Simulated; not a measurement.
**SrCd2Sb2: one candidate structure**

Aim: relax SrCd2Sb2 from this start, ThCr2Si2 type (I4/mmm, No. 139), and see where it ends.

Method: DFT PBE, scalar-relativistic, plane waves, PAW.

### 1 The system as given

The structure is tetragonal, space group I4/mmm (No. 139). The conventional cell has a = 4.841 Å, b = 4.841 Å, c = 12.702 Å, α = 90.00°, β = 90.00°, γ = 90.00°. Around Sr (site symmetry 4/mmm) lie 8 Sb at 3.78 Å and 8 Cd at 3.99 Å. Cd (site symmetry -4m2) is surrounded by 4 Sb at 2.89 Å. Around Sb (site symmetry 4mm) lie 4 Cd at 2.89 Å and 1 Sb at 3.20 Å.

Coordinates:

```cif
data_structure
_symmetry_space_group_name_H-M 'P 1'
_symmetry_Int_Tables_number 1
_cell_length_a 7.2147
_cell_length_b 7.2147
_cell_length_c 7.2147
_cell_angle_alpha 140.794
_cell_angle_beta 140.794
_cell_angle_gamma 56.650
_cell_volume 148.84
loop_
_atom_site_label
_atom_site_type_symbol
_atom_site_fract_x
_atom_site_fract_y
_atom_site_fract_z
_atom_site_occupancy
Sr1 Sr 0.00000 0.00000 0.00000 1
Cd1 Cd 0.25000 0.75000 0.50000 1
Cd2 Cd 0.75000 0.25000 0.50000 1
Sb1 Sb 0.62600 0.62600 0.00000 1
Sb2 Sb 0.37400 0.37400 0.00000 1
```

### 2 A first look at the start

The input, input.yaml:

```yaml
crystal:
  lattice:
    - [-2.420531302, 2.420531302, 6.3508989606]
    - [2.420531302, -2.420531302, 6.3508989606]
    - [2.420531302, 2.420531302, -6.3508989606]
  atoms:
    - { symbol: Sr, position: [0.0, 0.0, 0.0] }
    - { symbol: Cd, position: [0.25, 0.75, 0.5] }
    - { symbol: Cd, position: [0.75, 0.25, 0.5] }
    - { symbol: Sb, position: [0.626, 0.626, 0.0] }
    - { symbol: Sb, position: [0.374, 0.374, 0.0] }
basis:
  ecutwfc: 420
kpoints:
  mp_grid: { grid: [6, 6, 6] }
hamiltonian:
  xc: pbe
scf:
  occupations: { method: gaussian, width: 0.1 }
  lower_state_search: "off"
output:
  forces: true
  stress: true
  eigenvalues: true
```

Started as:

```console
dft run input.yaml --threads 1 --pin off --max-ram 2560MiB --backend cpu --events-out ev --progress --plain --runs-dir out
```

The program printed (excerpt; [...] marks lines left out):

```text
Warning: RAYON_NUM_THREADS=1 ignored (pool sized by the plan → 1); use --threads N
[...]
Pseudopotentials: kind: paw
Pseudopotential: Sr, paw, valence charge 10, recommended cutoff 420 eV (normal), Sr.paw
Pseudopotential: Cd, paw, valence charge 20, recommended cutoff 420 eV (normal), Cd.paw
Pseudopotential: Sb, paw, valence charge 15, recommended cutoff 420 eV (normal), Sb.paw
Functional definition: PBE
[...]
Crystal: 5 atoms, lattice volume = 148.839 Å³
Basis set: ecut = 420 eV, 2913 PW (Γ), FFT grids on a1+a3, a2+a3, a3, exchange–correlation on 72×72×100 points (8 copies of the dense FFT grid, shifted against one another)
Bands: 48, of which v1, the nominal top of the filled ones, is band 40 counted from 1 (39 counted from 0)
[...]
SCF converged after 9 iterations
Free energy (F): -33023.690203 eV
[...]
E sigma→0 (E₀):  -33023.688756 eV
Entropy (-TS):   -0.002894 eV (-0.579 meV/atom)
Fermi energy:    10.523752 eV
[...]
--- Forces (eV/Å), atoms counted from 1 ---
  atom   1  Sr     0.00000000    -0.00000000     0.00000000
  atom   2  Cd     0.00000000     0.00000000     0.00000000
  atom   3  Cd    -0.00000000    -0.00000000     0.00000000
  atom   4  Sb     0.00000000     0.00000000    -0.62562302
  atom   5  Sb     0.00000000     0.00000000     0.62562302
[...]
--- Stress (GPa, compression-positive) ---
        1.147718       0.000000       0.000000
        0.000000       1.147718      -0.000000
        0.000000       0.000000       4.444892
  P = ⅓ Tr σ = 2.2468 GPa (22.468 kbar)
--- Band table (eV; the first three rows and the last of 30) ---
[...]
```

It took 14 s on 1 thread of Arm Neoverse V1, shared host; peak memory 0.48 GiB.

The probe gives pressure 2.2 GPa, largest force 0.63 eV/Å, gap on this mesh none (metal). Stress or forces are large, so a loose relaxation on a coarse mesh comes first.

(Continued in part 2 of 3.)
